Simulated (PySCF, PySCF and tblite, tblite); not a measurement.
# C7H9S+: a path driven as rotation about a bond, and NMR exchange

Aim: the barrier and rate of rotation about a bond in C7H9S+ (`C#CC[CH+]/C=C\SC`), and what it does to NMR lines.

Computed with tblite 0.8.0 (tight binding) and PySCF 2.14.0 (DFT, with response routines of our own); each step states its level. Atoms count from 0 throughout.

## (1) The starting structure

17 atoms, charge 1, multiplicity 1; geometry from: force field or distance geometry start.

Bonds of the start (Å): C0–C1 1.22, C0–H8 1.06, C1–C2 1.46, C2–C3 1.49, C2–H10 1.10, C2–H9 1.10, C3–C4 1.45, C3–H11 1.09, C4–C5 1.35, C4–H12 1.09, C5–H13 1.08, C5–S6 1.73, C7–H14 1.10, C7–H15 1.09, C7–H16 1.10, S6–C7 1.80.

## (2) GFN2-xTB relaxation, start minimum

What the job is given:

```
{"job": {"xc": "GFN2-xTB", "basis": "xTB", "kind": "relax"}, "charge": 1, "multiplicity": 1}
C      4.299500    -0.576000    -0.354700
C      3.104200    -0.353800    -0.339500
C      1.668900    -0.099500    -0.306900
C      1.196200     0.107700     1.088400
C     -0.171500     0.022400     1.567300
C     -1.345400     0.081400     0.903700
S     -1.561000     0.299200    -0.796900
C     -3.359200     0.283200    -0.897500
H      5.343800    -0.767700    -0.375000
H      1.142000    -0.947200    -0.766700
H      1.449400     0.801800    -0.900900
H      1.929400     0.376100     1.849200
H     -0.239500    -0.064300     2.656200
H     -2.238100     0.008100     1.507900
H     -3.796200     1.104700    -0.312600
H     -3.668500     0.406600    -1.932900
H     -3.761100    -0.670500    -0.535600
```

On the command line:

```
OMP_NUM_THREADS=1 python ens_run.py task.json out
```

The driver reads the study from task.json and runs its stages one after another.

Output:

```text
step      E/eV     max force
  0    -605.51406    3.681
  1    -605.62422    4.264
  2    -605.63097    3.688
  3    -605.72456    0.822
  4    -605.73969    0.430
  5    -605.75206    0.507
  6    -605.76387    0.244
  7    -605.77082    0.241
  8    -605.78332    0.283
  9    -605.79212    0.316
 10    -605.79864    0.229
 11    -605.80387    0.205
 12    -605.81001    0.250
 13    -605.81633    0.237
 14    -605.82139    0.165
 15    -605.82457    0.165
 16    -605.82695    0.149
 17    -605.82941    0.122
 18    -605.83178    0.124
 19    -605.83384    0.107
 20    -605.83586    0.122
 21    -605.83841    0.151
 22    -605.84188    0.158
 23    -605.84605    0.170
 24    -605.84986    0.186
 25    -605.85285    0.155
 26    -605.85596    0.169
 27    -605.85971    0.169
 28    -605.86311    0.175
 29    -605.86527    0.133
 30    -605.86649    0.069
 31    -605.86753    0.079
 32    -605.86880    0.093
 33    -605.87024    0.121
 34    -605.87161    0.099
 35    -605.87291    0.089
 36    -605.87438    0.098
 37    -605.87617    0.111
 38    -605.87805    0.132
 39    -605.87955    0.090
 40    -605.88060    0.072
 41    -605.88155    0.088
 42    -605.88257    0.086
 43    -605.88355    0.086
 44    -605.88433    0.053
 45    -605.88492    0.053
 46    -605.88546    0.054
 47    -605.88601    0.051
 48    -605.88649    0.041
 49    -605.88686    0.042
 50    -605.88720    0.042
 51    -605.88752    0.047
 52    -605.88779    0.037
 53    -605.88797    0.030
 54    -605.88811    0.032
 55    -605.88827    0.033
 56    -605.88848    0.034
 57    -605.88872    0.037
 58    -605.88891    0.031
 59    -605.88904    0.030
 60    -605.88913    0.021
 61    -605.88920    0.020
 62    -605.88926    0.016
 63    -605.88930    0.015
 64    -605.88934    0.021
 65    -605.88937    0.045
 66    -605.88940    0.027
 67    -605.88944    0.018
 68    -605.88954    0.032
 69    -605.88959    0.032
 70    -605.88969    0.021
 71    -605.88976    0.021
 72    -605.88983    0.024
 73    -605.88988    0.019
 74    -605.88993    0.018
 75    -605.88997    0.014
 76    -605.89000    0.017
 77    -605.89002    0.012
 78    -605.89004    0.012
 79    -605.89007    0.016
 80    -605.89012    0.024
 81    -605.89018    0.031
 82    -605.89023    0.022
 83    -605.89027    0.015
 84    -605.89029    0.016
 85    -605.89033    0.024
 86    -605.89038    0.026
 87    -605.89043    0.019
 88    -605.89045    0.012
 89    -605.89047    0.010
 90    -605.89049    0.014
 91    -605.89052    0.016
 92    -605.89056    0.017
 93    -605.89059    0.012
 94    -605.89062    0.011
 95    -605.89064    0.013
 96    -605.89067    0.019
 97    -605.89070    0.022
 98    -605.89074    0.016
 99    -605.89078    0.014
100    -605.89081    0.012
101    -605.89084    0.019
102    -605.89089    0.026
103    -605.89096    0.027
104    -605.89105    0.022
105    -605.89113    0.021
106    -605.89120    0.019
107    -605.89127    0.021
108    -605.89134    0.018
109    -605.89139    0.015
110    -605.89143    0.014
111    -605.89146    0.015
112    -605.89149    0.014
113    -605.89151    0.011
114    -605.89153    0.014
115    -605.89156    0.020
116    -605.89160    0.020
117    -605.89165    0.017
118    -605.89170    0.013
119    -605.89172    0.012
120    -605.89175    0.011
121    -605.89177    0.012
122    -605.89179    0.012
123    -605.89182    0.009
124    -605.89183    0.007
125    -605.89184    0.007
126    -605.89185    0.005
127    -605.89185    0.004
128    -605.89185    0.003
129    -605.89185    0.009
130    -605.89185    0.011
131    -605.89185    0.003
```

The energy fell by 0.378 eV, and the atoms moved 0.30 Å (root mean square).

## (3) Relaxed scan, rotation

What the job is given:

```
{"job": {"xc": "GFN2-xTB", "basis": "xTB", "coordinate": [["t", [5, 4, 3, 2], 0.25], ["t", [5, 4, 3, 11], 0.25], ["t", [12, 4, 3, 2], 0.25], ["t", [12, 4, 3, 11], 0.25]], "kind": "drive"}, "charge": 1, "multiplicity": 1}
C      4.127194    -0.406275    -0.577928
C      2.948670    -0.293902    -0.397746
C      1.527329    -0.156812    -0.167095
C      1.151305    -0.060266     1.246302
C     -0.126134     0.079609     1.720364
C     -1.292943     0.156190     0.960304
S     -1.395446     0.091880    -0.714033
C     -3.174099     0.248746    -0.991427
H      5.158952    -0.505433    -0.747950
H      1.000121    -1.005694    -0.632774
H      1.154074     0.726146    -0.711651
H      1.956270    -0.103934     1.969157
H     -0.260403     0.138868     2.792114
H     -2.230060     0.268310     1.489597
H     -3.532384     1.181763    -0.565736
H     -3.329453     0.252836    -2.066900
H     -3.689991    -0.600002    -0.550959
```

Output:

```text
point  coordinate     E/eV
  0     13.900     -605.83513
  1     27.900     -605.66823
  2     42.200     -605.40631
  3     57.100     -605.08746
  4     72.100     -604.76400
  5     92.100     -604.54263
  6    107.700     -604.83398
  7    122.800     -605.16199
  8    137.500     -605.46505
  9    151.800     -605.70247
 10    165.900     -605.85246
 11    180.000     -605.90147
```

The highest point is number 5, 29.8 kcal/mol above the first.

## (4) Nudged elastic band, leg 1

The job, as its differences from that of step 3:

```diff
@@ -1,2 +1,2 @@
-{"job": {"xc": "GFN2-xTB", "basis": "xTB", "coordinate": [["t", [5, 4, 3, 2], 0.25], ["t", [5, 4, 3, 11], 0.25], ["t", [12, 4, 3, 2], 0.25], ["t", [12, 4, 3, 11], 0.25]], "kind": "drive"}, "charge": 1, "multiplicity": 1}
+{"job": {"xc": "GFN2-xTB", "basis": "xTB", "kind": "neb"}, "charge": 1, "multiplicity": 1}
 C      4.127194    -0.406275    -0.577928
```

Output:

```text
image   E - E0 / eV
  0       0.0000
  1       0.1228
  2       0.4612
  3       1.4104
  4       0.3999
  5       0.0555
  6      -0.0144
```

The run did not converge, so its numbers are no properties of the molecule.

## (5) Saddle search, leg 1

What the job is given:

```
{"job": {"xc": "GFN2-xTB", "basis": "xTB", "kind": "saddle"}, "charge": 1, "multiplicity": 1}
C      4.395394    -0.616998    -0.370985
C      3.268649    -0.211603    -0.315915
C      1.931535     0.315819    -0.190886
C      1.004864    -0.375010     0.671583
C     -0.137232     0.273711     1.239663
C     -1.376314     0.320278     0.734903
S     -1.753558    -0.337093    -0.830680
C     -3.540368    -0.076043    -0.887531
H      5.389869    -0.954816    -0.420689
H      1.413526     0.146915    -1.163160
H      1.936199     1.406329    -0.071086
H      1.214408    -1.412084     0.919090
H      0.082876     0.789155     2.174335
H     -2.177815     0.823513     1.251935
H     -3.758785     0.977941    -0.740752
H     -3.872215    -0.386730    -1.873813
H     -4.021032    -0.683283    -0.126012
```

Output:

```text
step      E/eV     max force
  0    -604.54263   0.4621
  1    -604.53516   0.4006
  2    -604.50478   0.3422
  3    -604.46665   0.2900
  4    -604.44079   0.1690
  5    -604.44707   0.3318
  6    -604.44897   0.1117
  7    -604.45851   0.0903
  8    -604.46859   0.0926
  9    -604.47523   0.0850
 10    -604.47974   0.1184
 11    -604.48182   0.0554
 12    -604.48219   0.0610
 13    -604.48209   0.1093
 14    -604.48253   0.0281
 15    -604.48247   0.0590
 16    -604.48259   0.0041
 17    -604.48259   0.0014
lowest wavenumbers (cm-1): -1714.4 35.4 58.5 86.5 125.7 141.0
```

Point group C1; 1 imaginary mode, 1714i cm⁻¹, carried by H12, H11. Steps downhill from it reached both ends.

## (6) Shieldings, start: CAM-B3LYP/pcSseg-1

What the job is given:

```
{"job": {"kind": "nmr", "xc": "CAM-B3LYP", "basis": "pcSseg-1", "pop": false}, "charge": 1, "multiplicity": 1}
C      4.127194    -0.406275    -0.577928
C      2.948670    -0.293902    -0.397746
C      1.527329    -0.156812    -0.167095
C      1.151305    -0.060266     1.246302
C     -0.126134     0.079609     1.720364
C     -1.292943     0.156190     0.960304
S     -1.395446     0.091880    -0.714033
C     -3.174099     0.248746    -0.991427
H      5.158952    -0.505433    -0.747950
H      1.000121    -1.005694    -0.632774
H      1.154074     0.726146    -0.711651
H      1.956270    -0.103934     1.969157
H     -0.260403     0.138868     2.792114
H     -2.230060     0.268310     1.489597
H     -3.532384     1.181763    -0.565736
H     -3.329453     0.252836    -2.066900
H     -3.689991    -0.600002    -0.550959
```

Output:

```text
coarse grid: 14808 points
cycle   1  E = -669.6499034103  dE =  1.582e+00  |g| = 4.209e-01  |ddm| = 4.020e+00
cycle   2  E = -669.6646757723  dE = -1.477e-02  |g| = 3.977e-01  |ddm| = 1.013e+00
cycle   3  E = -669.7031197094  dE = -3.844e-02  |g| = 9.502e-02  |ddm| = 4.117e-01
cycle   4  E = -669.7048819068  dE = -1.762e-03  |g| = 4.800e-02  |ddm| = 1.091e-01
cycle   5  E = -669.7054039072  dE = -5.220e-04  |g| = 1.177e-02  |ddm| = 4.529e-02
cycle   6  E = -669.7054365540  dE = -3.265e-05  |g| = 3.981e-03  |ddm| = 1.332e-02
cycle   7  E = -669.7054413672  dE = -4.813e-06  |g| = 1.156e-03  |ddm| = 5.146e-03
final grid: 138552 points
cycle   8  E = -669.7734666127  dE = -3.072e-05  |g| = 3.844e-03  |ddm| = 3.684e-02
cycle   9  E = -669.7734674060  dE = -7.933e-07  |g| = 3.467e-03  |ddm| = 6.823e-03
cycle  10  E = -669.7734703244  dE = -2.918e-06  |g| = 6.153e-04  |ddm| = 3.118e-03
cycle  11  E = -669.7734704103  dE = -8.595e-08  |g| = 1.868e-04  |ddm| = 7.565e-04
cycle  12  E = -669.7734704182  dE = -7.840e-09  |g| = 9.186e-05  |ddm| = 2.295e-04
cycle  13  E = -669.7734704202  dE = -2.086e-09  |g| = 2.171e-05  |ddm| = 9.483e-05
cycle  14  E = -669.7734704204  dE = -1.587e-10  |g| = 7.527e-06  |ddm| = 2.554e-05
converged SCF energy = -669.7734704204

GIAO shielding tensors (ppm)
atom      isotropic    diamagn.    paramagn.     s11        s22        s33       span
  0 C       95.337     256.369    -161.031     19.055     21.853    245.104    226.049
  1 C      108.176     249.259    -141.083      8.013     18.984    297.531    289.518
  2 C      146.312     255.995    -109.683    127.425    149.105    162.407     34.983
  3 C      -34.961     256.343    -291.303   -154.368    -91.189    140.676    295.044
  4 C       46.585     252.800    -206.215    -63.775     38.419    165.112    228.887
  5 C      -42.589     263.847    -306.436   -198.478    -66.782    137.492    335.970
  6 S      151.901    1059.977    -908.076   -213.493    204.914    464.282    677.775
  7 C      155.610     249.903     -94.293    134.519    143.016    189.295     54.776
  8 H       29.210      32.319      -3.109     24.210     24.452     38.967     14.757
  9 H       28.073      30.041      -1.967     21.664     29.969     32.587     10.923
 10 H       28.067      30.119      -2.053     21.655     29.909     32.636     10.981
 11 H       22.174      29.360      -7.186     17.620     20.919     27.984     10.363
 12 H       23.855      28.805      -4.950     21.047     24.114     26.403      5.355
 13 H       21.695      30.741      -9.046     15.791     20.162     29.131     13.341
 14 H       28.315      27.457       0.858     23.699     26.330     34.917     11.218
 15 H       28.229      27.130       1.098     23.608     25.857     35.221     11.613
 16 H       28.271      27.401       0.870     23.663     26.244     34.906     11.243
```

Wall time 98 s (1 thread of Intel Xeon at 2.50GHz, shared host); peak memory 0.97 GiB.

Key values: HOMO -12.81 eV, LUMO -7.24 eV.

[end of part 1 of 2]
